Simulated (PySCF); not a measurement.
**C₅H₅NSi: core binding energies at several levels of theory**

Aim: compute the core binding energies of C₅H₅NSi (`C#C[SiH](C#C)N=C`) at several levels, and see how far they spread and what each costs.

Computed with PySCF 2.14.0, with density-fitted response routines of our own, on a single molecule in the gas phase. Atoms count from 0, in the outputs and in this text.

## (1) The molecule as given

12 atoms, charge 0, multiplicity 1; geometry from: GFN2-xTB. The atoms were then displaced at random by about 0.01 Å, so the start is not that level's minimum.

Bonds of the start (Å): C0–C1 1.18, C1–Si2 1.86, Si2–C3 1.82, C3–C4 1.23, Si2–N5 1.74, N5–C6 1.26, C0–H7 1.07, Si2–H8 1.44, C4–H9 1.06, C6–H10 1.07, C6–H11 1.10.

## (2) Geometry optimisation at PBE0-D3(BJ)/def2-SVP

What the job is given:

```
{"job": {"xc": "PBE0", "basis": "def2-SVP", "d3": "d3bj", "grid": 1, "shake": 0.01, "kind": "geom"}, "charge": 0, "multiplicity": 1}
C     -0.757060     2.528210     0.992810
C     -0.609440     1.557740     0.329150
Si    -0.257970     0.032880    -0.670380
C     -1.360590    -1.285320    -0.080760
C     -2.163630    -2.142680     0.279090
N      1.328920    -0.658330    -0.468680
C      2.345070    -0.380690     0.214400
H     -0.934120     3.424940     1.557060
H     -0.347300     0.314060    -2.076120
H     -2.831810    -2.884800     0.621550
H      3.211600    -1.011590     0.156470
H      2.416000     0.477310     0.901110
```

Launch:

```
$ OMP_NUM_THREADS=1 python probes_run.py task.json out
```

The driver reads the jobs from task.json and runs them one after another.

What it wrote:

```text
step   0  E = -536.94968680  max force = 0.065335
step   1  E = -536.95622185  max force = 0.003632
step   2  E = -536.95642512  max force = 0.008279
step   3  E = -536.95681531  max force = 0.004288
step   4  E = -536.95690697  max force = 0.002359
step   5  E = -536.95693434  max force = 0.001279
step   6  E = -536.95694065  max force = 0.000279
optimisation converged
```

Run time: 46 s. Hardware: 1 thread of Arm Neoverse V1, shared host; peak memory 0.52 GiB.

Along the way:

| step | energy from step 0 (eV) | largest force component (eV/Å) |
| --- | --- | --- |
| 0 | 0.0000 | 3.3597 |
| 1 | -0.1778 | 0.1868 |
| 2 | -0.1834 | 0.4257 |
| 3 | -0.1940 | 0.2205 |
| 4 | -0.1965 | 0.1213 |
| 5 | -0.1972 | 0.0658 |
| 6 | -0.1974 | 0.0143 |

Distances of close pairs at the start and the end, largest changes first:

| bond | before (Å) | after (Å) | change (Å) |
| --- | --- | --- | --- |
| Si2–H8 | 1.436 | 1.485 | +0.048 |
| C0–C1 | 1.185 | 1.218 | +0.033 |
| C6–H10 | 1.073 | 1.106 | +0.033 |
| C4–H9 | 1.056 | 1.076 | +0.020 |
| C1–Si2 | 1.857 | 1.839 | -0.018 |
| C3–C4 | 1.229 | 1.216 | -0.012 |
| Si2–C3 | 1.817 | 1.829 | +0.012 |
| C6–H11 | 1.101 | 1.111 | +0.010 |

The end geometry stands in the next job.

| at the end point | value |
| --- | --- |
| point group (found at 0.08 Å tolerance) | C1 |
| rotational constants (GHz, main isotopes) | 2.508, 1.842, 1.205 |
| dipole moment (D) | 1.82 |

## (3) Core-electron binding energies: SCAN, X2C

What the job is given:

```
{"job": {"kind": "xps"}, "charge": 0, "multiplicity": 1}
C     -0.558760     2.457704     1.005161
C     -0.474297     1.453886     0.321172
Si    -0.241835    -0.071046    -0.680046
C     -1.442508    -1.332031    -0.119723
C     -2.248899    -2.159606     0.259835
N      1.369222    -0.728528    -0.500229
C      2.276263    -0.250990     0.236177
H     -0.646440     3.345571     1.606591
H     -0.457715     0.233896    -2.117027
H     -2.961847    -2.893199     0.592925
H      3.268157    -0.738234     0.282112
H      2.158574     0.654582     0.868909
```

Method: delta-SCF UKS SCAN, pcX-2 on the ionised atom, pcseg-1 elsewhere, spin-free X2C.

What it wrote:

```text
ground state, core basis on atom 0 (C), 158 functions
  cycle   1  E = -538.02611102  |g| = 6.30e-01
  cycle   2  E = -537.84824124  |g| = 1.01e+00
  cycle   3  E = -538.08425214  |g| = 4.09e-01
  cycle   4  E = -538.12830191  |g| = 7.85e-02
  cycle   5  E = -538.12900789  |g| = 5.88e-02
  cycle   6  E = -538.12990787  |g| = 7.56e-03
  cycle   7  E = -538.12992162  |g| = 4.26e-03
  cycle   8  E = -538.12992447  |g| = 3.20e-03
  cycle   9  E = -538.12992719  |g| = 4.31e-04
  E(ground) = -538.17409449 Eh
hole in C 1s of atom 0
  cycle   1  E = -526.86703314  |g| = 1.50e+00
  cycle   2  E = -521.68761154  |g| = 2.89e+00
  cycle   3  E = -526.78321623  |g| = 1.05e+00
  cycle   4  E = -527.09471207  |g| = 8.56e-01
  cycle   5  E = -527.39341732  |g| = 3.19e-01
  cycle   6  E = -527.44394717  |g| = 1.16e-01
  cycle   7  E = -527.44833829  |g| = 7.92e-02
  cycle   8  E = -527.45157045  |g| = 2.77e-02
  cycle   9  E = -527.45216112  |g| = 1.26e-02
  cycle  10  E = -527.45232234  |g| = 9.71e-03
  cycle  11  E = -527.45247063  |g| = 6.28e-03
  cycle  12  E = -527.45252215  |g| = 3.39e-03
  cycle  13  E = -527.45253615  |g| = 1.35e-03
  cycle  14  E = -527.45253960  |g| = 3.73e-04
  E(ion) = -527.49547099 Eh   <S^2> = 0.8529   hole on atom = 1.000   binding energy = 290.580 eV
ground state, core basis on atom 1 (C), 158 functions
  cycle   1  E = -538.13035778  |g| = 6.65e-02
  cycle   2  E = -538.12784836  |g| = 1.03e-01
  cycle   3  E = -538.13003973  |g| = 4.89e-02
  cycle   4  E = -538.13061991  |g| = 1.65e-02
  cycle   5  E = -538.13069545  |g| = 2.78e-03
  cycle   6  E = -538.13069932  |g| = 4.12e-04
  E(ground) = -538.17497096 Eh
hole in C 1s of atom 1
  cycle   1  E = -526.88481751  |g| = 1.51e+00
  cycle   2  E = -521.80128641  |g| = 2.74e+00
  cycle   3  E = -526.29125663  |g| = 1.28e+00
  cycle   4  E = -527.37520108  |g| = 4.16e-01
  cycle   5  E = -527.37094460  |g| = 4.26e-01
  cycle   6  E = -527.45102672  |g| = 1.40e-01
  cycle   7  E = -527.46106193  |g| = 5.54e-02
  cycle   8  E = -527.46284037  |g| = 2.31e-02
  cycle   9  E = -527.46320084  |g| = 1.66e-02
  cycle  10  E = -527.46353867  |g| = 8.89e-03
  cycle  11  E = -527.46368341  |g| = 6.65e-03
  cycle  12  E = -527.46377120  |g| = 3.45e-03
  cycle  13  E = -527.46378901  |g| = 1.21e-03
  cycle  14  E = -527.46379077  |g| = 5.28e-04
  cycle  15  E = -527.46379116  |g| = 2.29e-04
  E(ion) = -527.50642795 Eh   <S^2> = 0.8672   hole on atom = 1.000   binding energy = 290.306 eV
ground state, core basis on atom 2 (Si), 169 functions
  cycle   1  E = -538.22690217  |g| = 2.89e-01
  cycle   2  E = -538.22394870  |g| = 1.17e-01
  cycle   3  E = -538.20580755  |g| = 2.79e-01
  cycle   4  E = -538.22735372  |g| = 2.13e-02
  cycle   5  E = -538.22740882  |g| = 1.05e-02
  cycle   6  E = -538.22743858  |g| = 1.87e-03
  cycle   7  E = -538.22743896  |g| = 6.35e-04
  cycle   8  E = -538.22743806  |g| = 4.11e-04
  E(ground) = -538.22922441 Eh
hole in Si 1s of atom 2
  cycle   1  E = -469.26618769  |g| = 4.35e+00
  cycle   2  E = -468.42651083  |g| = 2.53e+00
  cycle   3  E = -467.89934743  |g| = 1.96e+00
  cycle   4  E = -469.96026824  |g| = 8.33e-01
  cycle   5  E = -470.28269612  |g| = 2.88e-01
  cycle   6  E = -470.32339735  |g| = 7.93e-02
  cycle   7  E = -470.32595638  |g| = 4.19e-02
  cycle   8  E = -470.32665855  |g| = 2.18e-02
  cycle   9  E = -470.32687280  |g| = 7.05e-03
  cycle  10  E = -470.32689732  |g| = 2.99e-03
  cycle  11  E = -470.32690218  |g| = 1.63e-03
  cycle  12  E = -470.32690279  |g| = 3.45e-04
  E(ion) = -470.33748353 Eh   <S^2> = 0.7522   hole on atom = 1.000   binding energy = 1847.428 eV
hole in Si 2p of atom 2
  cycle   1  E = -533.92815439  |g| = 1.25e+00
  cycle   2  E = -533.02112151  |g| = 1.62e+00
  cycle   3  E = -533.65873510  |g| = 1.02e+00
  cycle   4  E = -534.22006247  |g| = 2.78e-01
  cycle   5  E = -534.25389528  |g| = 9.98e-02
  cycle   6  E = -534.25893160  |g| = 2.82e-02
  cycle   7  E = -534.25928071  |g| = 1.56e-02
  cycle   8  E = -534.25938522  |g| = 6.15e-03
  cycle   9  E = -534.25940259  |g| = 2.60e-03
  cycle  10  E = -534.25940530  |g| = 1.26e-03
  cycle  11  E = -534.25940580  |g| = 5.57e-04
  cycle  12  E = -534.25940687  |g| = 2.08e-04
  E(ion) = -534.27283488 Eh   <S^2> = 0.7515   hole on atom = 1.003   binding energy = 107.659 eV
  2p3/2 = 107.430 eV   2p1/2 = 108.055 eV
ground state, core basis on atom 5 (N), 158 functions
  cycle   1  E = -538.14164661  |g| = 7.63e-02
  cycle   2  E = -538.14148738  |g| = 3.63e-02
  cycle   3  E = -538.14102647  |g| = 5.77e-02
  cycle   4  E = -538.14176594  |g| = 6.15e-03
  cycle   5  E = -538.14177723  |g| = 2.20e-03
  cycle   6  E = -538.14177862  |g| = 7.58e-04
  cycle   7  E = -538.14177705  |g| = 1.86e-04
  E(ground) = -538.18402277 Eh
hole in N 1s of atom 5
  cycle   1  E = -522.55506299  |g| = 1.86e+00
  cycle   2  E = -520.24500757  |g| = 2.49e+00
  cycle   3  E = -522.81014404  |g| = 8.57e-01
  cycle   4  E = -523.12058427  |g| = 5.51e-01
  cycle   5  E = -523.15041812  |g| = 4.72e-01
  cycle   6  E = -523.27087369  |g| = 1.24e-01
  cycle   7  E = -523.27745178  |g| = 2.62e-02
  cycle   8  E = -523.27783221  |g| = 8.34e-03
  cycle   9  E = -523.27785587  |g| = 7.68e-03
  cycle  10  E = -523.27788310  |g| = 4.26e-03
  cycle  11  E = -523.27789674  |g| = 1.21e-03
  cycle  12  E = -523.27789822  |g| = 6.35e-04
  cycle  13  E = -523.27789883  |g| = 3.21e-04
  E(ion) = -523.31942735 Eh   <S^2> = 0.7842   hole on atom = 1.000   binding energy = 404.486 eV
ground state, core basis on atom 6 (C), 158 functions
  cycle   1  E = -538.12855159  |g| = 5.65e-02
  cycle   2  E = -538.12848392  |g| = 2.08e-02
  cycle   3  E = -538.12802927  |g| = 4.59e-02
  cycle   4  E = -538.12857902  |g| = 8.52e-03
  cycle   5  E = -538.12859992  |g| = 1.50e-03
  cycle   6  E = -538.12859921  |g| = 6.79e-04
  cycle   7  E = -538.12859954  |g| = 6.35e-05
  E(ground) = -538.17214203 Eh
hole in C 1s of atom 6
  cycle   1  E = -526.81740034  |g| = 1.50e+00
  cycle   2  E = -524.54340114  |g| = 2.27e+00
  cycle   3  E = -526.36351577  |g| = 1.26e+00
  cycle   4  E = -527.28737038  |g| = 4.77e-01
  cycle   5  E = -527.29477928  |g| = 4.43e-01
  cycle   6  E = -527.37176989  |g| = 1.94e-01
  cycle   7  E = -527.39159288  |g| = 4.43e-02
  cycle   8  E = -527.39262950  |g| = 1.69e-02
  cycle   9  E = -527.39287067  |g| = 1.15e-02
  cycle  10  E = -527.39299860  |g| = 8.91e-03
  cycle  11  E = -527.39307091  |g| = 5.85e-03
  cycle  12  E = -527.39317441  |g| = 2.86e-03
  cycle  13  E = -527.39319225  |g| = 1.55e-03
  cycle  14  E = -527.39319492  |g| = 6.39e-04
  cycle  15  E = -527.39319398  |g| = 3.67e-04
  E(ion) = -527.43545797 Eh   <S^2> = 0.8469   hole on atom = 1.000   binding energy = 292.160 eV
```

It took 48 s on 1 thread of Arm Neoverse V1, shared host; peak memory 0.58 GiB.

Binding energies by hole, beside the orbital energy of the ground state; the difference holds orbital relaxation and, for a density functional, its self-interaction error:

| hole | stands for | environment | ΔSCF (eV; 2p as the shell's mean) | −ε (eV) | ⟨S²⟩ |
| --- | --- | --- | --- | --- | --- |
| C1s on C0 | C0, C4 | terminal alkyne carbon | 290.58 (doubtful) | 274.1 | 0.853 |
| C1s on C1 | C1, C3 | alkyne carbon | 290.31 (doubtful) | 273.6 | 0.867 |
| Si1s on Si2 | Si2 | silicon bonded to 2 C, N, H | 1847.43 | 1794.3 | 0.752 |
| Si2p on Si2 | Si2 | silicon bonded to 2 C, N, H | 107.64 | 97.0 | 0.752 |
| N1s on N5 | N5 | imine nitrogen | 404.49 | 386.0 | 0.784 |
| C1s on C6 | C6 | C=N carbon | 292.16 | 275.4 | 0.847 |

Each hole run stands for the others of its class of like atoms.

Doubtful: the ion did not converge, its hole moved, or its ⟨S²⟩ is well above 0.75. Rows just under that mark are hardly safer.

With the spin-orbit splitting: Si2 2p3/2 107.43, 2p1/2 108.05 eV. The table gives each 2p level as the mean over the whole 2p shell (two parts 2p3/2, one part 2p1/2), which differs a little from the single hole in the log.

## (4) X-ray photoelectron lines: B3LYP, X2C

The job, as its differences from that of step 3:

```diff
@@ -1,2 +1,2 @@
-{"job": {"kind": "xps"}, "charge": 0, "multiplicity": 1}
+{"job": {"kind": "xps", "xc": "B3LYP"}, "charge": 0, "multiplicity": 1}
 C     -0.558760     2.457704     1.005161
```

With the program's defaults for keys left out, this is: delta-SCF UKS B3LYP, pcX-2 on the ionised atom, pcseg-1 elsewhere, spin-free X2C.

What it wrote:

```text
ground state, core basis on atom 0 (C), 158 functions
  cycle   1  E = -538.22099512  |g| = 5.56e-01
  cycle   2  E = -538.12840543  |g| = 8.29e-01
  cycle   3  E = -538.28442128  |g| = 2.51e-01
  cycle   4  E = -538.29944371  |g| = 5.75e-02
  cycle   5  E = -538.29987490  |g| = 4.30e-02
  cycle   6  E = -538.30032738  |g| = 3.17e-03
  cycle   7  E = -538.30033145  |g| = 2.00e-03
  cycle   8  E = -538.30032979  |g| = 5.62e-04
  cycle   9  E = -538.30033027  |g| = 1.25e-04
  E(ground) = -538.30023390 Eh
hole in C 1s of atom 0
  cycle   1  E = -527.04010390  |g| = 1.51e+00
  cycle   2  E = -522.89951557  |g| = 2.63e+00
  cycle   3  E = -527.03808788  |g| = 9.81e-01
  cycle   4  E = -527.41352009  |g| = 6.47e-01
  cycle   5  E = -527.58845524  |g| = 2.31e-01
  cycle   6  E = -527.60792024  |g| = 1.03e-01
  cycle   7  E = -527.61255353  |g| = 4.67e-02
  cycle   8  E = -527.61369106  |g| = 1.14e-02
  cycle   9  E = -527.61380685  |g| = 5.15e-03
  cycle  10  E = -527.61383145  |g| = 3.37e-03
  cycle  11  E = -527.61384851  |g| = 2.00e-03
  cycle  12  E = -527.61385876  |g| = 9.47e-04
  cycle  13  E = -527.61385850  |g| = 3.13e-04
  E(ion) = -527.61385696 Eh   <S^2> = 0.7861   hole on atom = 1.000   binding energy = 290.791 eV
ground state, core basis on atom 1 (C), 158 functions
  cycle   1  E = -538.30074361  |g| = 4.54e-02
  cycle   2  E = -538.30021599  |g| = 5.01e-02
  cycle   3  E = -538.30055753  |g| = 3.41e-02
  cycle   4  E = -538.30084564  |g| = 6.52e-03
  cycle   5  E = -538.30085693  |g| = 1.65e-03
  cycle   6  E = -538.30085851  |g| = 1.22e-04
  E(ground) = -538.30090810 Eh
hole in C 1s of atom 1
  cycle   1  E = -527.05929988  |g| = 1.51e+00
  cycle   2  E = -522.93815797  |g| = 2.74e+00
  cycle   3  E = -527.08145092  |g| = 9.04e-01
  cycle   4  E = -527.42568574  |g| = 6.68e-01
  cycle   5  E = -527.60403071  |g| = 2.06e-01
  cycle   6  E = -527.62023539  |g| = 1.06e-01
  cycle   7  E = -527.62521097  |g| = 4.49e-02
  cycle   8  E = -527.62632435  |g| = 9.10e-03
  cycle   9  E = -527.62639669  |g| = 7.53e-03
  cycle  10  E = -527.62644133  |g| = 3.30e-03
  cycle  11  E = -527.62647470  |g| = 1.57e-03
  cycle  12  E = -527.62648385  |g| = 8.36e-04
  cycle  13  E = -527.62648373  |g| = 2.82e-04
  E(ion) = -527.62656678 Eh   <S^2> = 0.7859   hole on atom = 1.000   binding energy = 290.464 eV
ground state, core basis on atom 2 (Si), 169 functions
  cycle   1  E = -538.36932781  |g| = 1.67e-01
  cycle   2  E = -538.36911589  |g| = 5.60e-02
  cycle   3  E = -538.36804800  |g| = 8.02e-02
  cycle   4  E = -538.36959809  |g| = 2.14e-02
  cycle   5  E = -538.36969274  |g| = 5.52e-03
  cycle   6  E = -538.36969978  |g| = 1.11e-03
  cycle   7  E = -538.36970065  |g| = 2.20e-04
  E(ground) = -538.36989012 Eh
hole in Si 1s of atom 2
  cycle   1  E = -469.44698954  |g| = 4.39e+00
  cycle   2  E = -469.15219095  |g| = 2.30e+00
  cycle   3  E = -469.08355617  |g| = 1.58e+00
  cycle   4  E = -470.27187231  |g| = 7.05e-01
  cycle   5  E = -470.50572498  |g| = 1.98e-01
  cycle   6  E = -470.52489632  |g| = 3.96e-02
  cycle   7  E = -470.52564475  |g| = 1.31e-02
  cycle   8  E = -470.52571327  |g| = 7.30e-03
  cycle   9  E = -470.52573835  |g| = 2.12e-03
  cycle  10  E = -470.52574103  |g| = 3.79e-04
  E(ion) = -470.52594649 Eh   <S^2> = 0.7517   hole on atom = 1.000   binding energy = 1846.128 eV
hole in Si 2p of atom 2
  cycle   1  E = -534.07989423  |g| = 1.24e+00
  cycle   2  E = -533.58187993  |g| = 1.39e+00
  cycle   3  E = -534.07058748  |g| = 8.00e-01
  cycle   4  E = -534.39501530  |g| = 1.98e-01
  cycle   5  E = -534.41230193  |g| = 6.49e-02
  cycle   6  E = -534.41438799  |g| = 1.54e-02
  cycle   7  E = -534.41449890  |g| = 6.58e-03
  cycle   8  E = -534.41451847  |g| = 1.40e-03
  cycle   9  E = -534.41451967  |g| = 7.48e-04
  cycle  10  E = -534.41451923  |g| = 3.76e-04
  E(ion) = -534.41475190 Eh   <S^2> = 0.7523   hole on atom = 1.002   binding energy = 107.625 eV
  2p3/2 = 107.440 eV   2p1/2 = 108.060 eV
ground state, core basis on atom 5 (N), 158 functions
  cycle   1  E = -538.31081204  |g| = 5.54e-02
  cycle   2  E = -538.31060443  |g| = 3.78e-02
  cycle   3  E = -538.31057182  |g| = 3.98e-02
  cycle   4  E = -538.31091183  |g| = 7.02e-03
  cycle   5  E = -538.31091889  |g| = 2.69e-03
  cycle   6  E = -538.31092299  |g| = 3.45e-04
  E(ground) = -538.31089775 Eh
hole in N 1s of atom 5
  cycle   1  E = -522.73526844  |g| = 1.87e+00
  cycle   2  E = -520.64592151  |g| = 2.44e+00
  cycle   3  E = -523.11244438  |g| = 7.34e-01
  cycle   4  E = -523.38429869  |g| = 3.72e-01
  cycle   5  E = -523.39456819  |g| = 3.18e-01
  cycle   6  E = -523.44452235  |g| = 9.25e-02
  cycle   7  E = -523.44826839  |g| = 1.18e-02
  cycle   8  E = -523.44834436  |g| = 4.71e-03
  cycle   9  E = -523.44835985  |g| = 2.76e-03
  cycle  10  E = -523.44836428  |g| = 1.79e-03
  cycle  11  E = -523.44836791  |g| = 5.33e-04
  cycle  12  E = -523.44836751  |g| = 1.79e-04
  E(ion) = -523.44845328 Eh   <S^2> = 0.7678   hole on atom = 1.000   binding energy = 404.428 eV
ground state, core basis on atom 6 (C), 158 functions
  cycle   1  E = -538.29894106  |g| = 5.69e-02
  cycle   2  E = -538.29780065  |g| = 8.25e-02
  cycle   3  E = -538.29918579  |g| = 2.02e-02
  cycle   4  E = -538.29927094  |g| = 5.17e-03
  cycle   5  E = -538.29927893  |g| = 1.63e-03
  cycle   6  E = -538.29927935  |g| = 3.46e-04
  E(ground) = -538.29932944 Eh
hole in C 1s of atom 6
  cycle   1  E = -526.99269804  |g| = 1.50e+00
  cycle   2  E = -524.96448215  |g| = 2.18e+00
  cycle   3  E = -527.18620131  |g| = 7.80e-01
  cycle   4  E = -527.45320567  |g| = 4.78e-01
  cycle   5  E = -527.52953737  |g| = 2.35e-01
  cycle   6  E = -527.54834918  |g| = 1.24e-01
  cycle   7  E = -527.55592515  |g| = 2.64e-02
  cycle   8  E = -527.55627612  |g| = 9.13e-03
  cycle   9  E = -527.55635291  |g| = 4.23e-03
  cycle  10  E = -527.55637122  |g| = 3.67e-03
  cycle  11  E = -527.55638482  |g| = 1.67e-03
  cycle  12  E = -527.55639268  |g| = 7.91e-04
  cycle  13  E = -527.55639467  |g| = 2.93e-04
  E(ion) = -527.55644886 Eh   <S^2> = 0.7819   hole on atom = 1.000   binding energy = 292.329 eV
```

It took 61 s on 1 thread of Arm Neoverse V1, shared host; peak memory 0.72 GiB.

The holes in one table. −ε is the ground-state orbital energy:

| hole | stands for | environment | ΔSCF (eV; 2p as the shell's mean) | −ε (eV) | ⟨S²⟩ |
| --- | --- | --- | --- | --- | --- |
| C1s on C0 | C0, C4 | terminal alkyne carbon | 290.79 | 277.5 | 0.786 |
| C1s on C1 | C1, C3 | alkyne carbon | 290.46 | 277.0 | 0.786 |
| Si1s on Si2 | Si2 | silicon bonded to 2 C, N, H | 1846.13 | 1803.8 | 0.752 |
| Si2p on Si2 | Si2 | silicon bonded to 2 C, N, H | 107.65 | 99.6 | 0.752 |
| N1s on N5 | N5 | imine nitrogen | 404.43 | 389.7 | 0.768 |
| C1s on C6 | C6 | C=N carbon | 292.33 | 278.8 | 0.782 |

Each hole run stands for the others of its class of like atoms.

With the spin-orbit splitting: Si2 2p3/2 107.44, 2p1/2 108.06 eV. The table gives each 2p level as the mean over the whole 2p shell (two parts 2p3/2, one part 2p1/2), which differs a little from the single hole in the log.

[end of part 1 of 4]
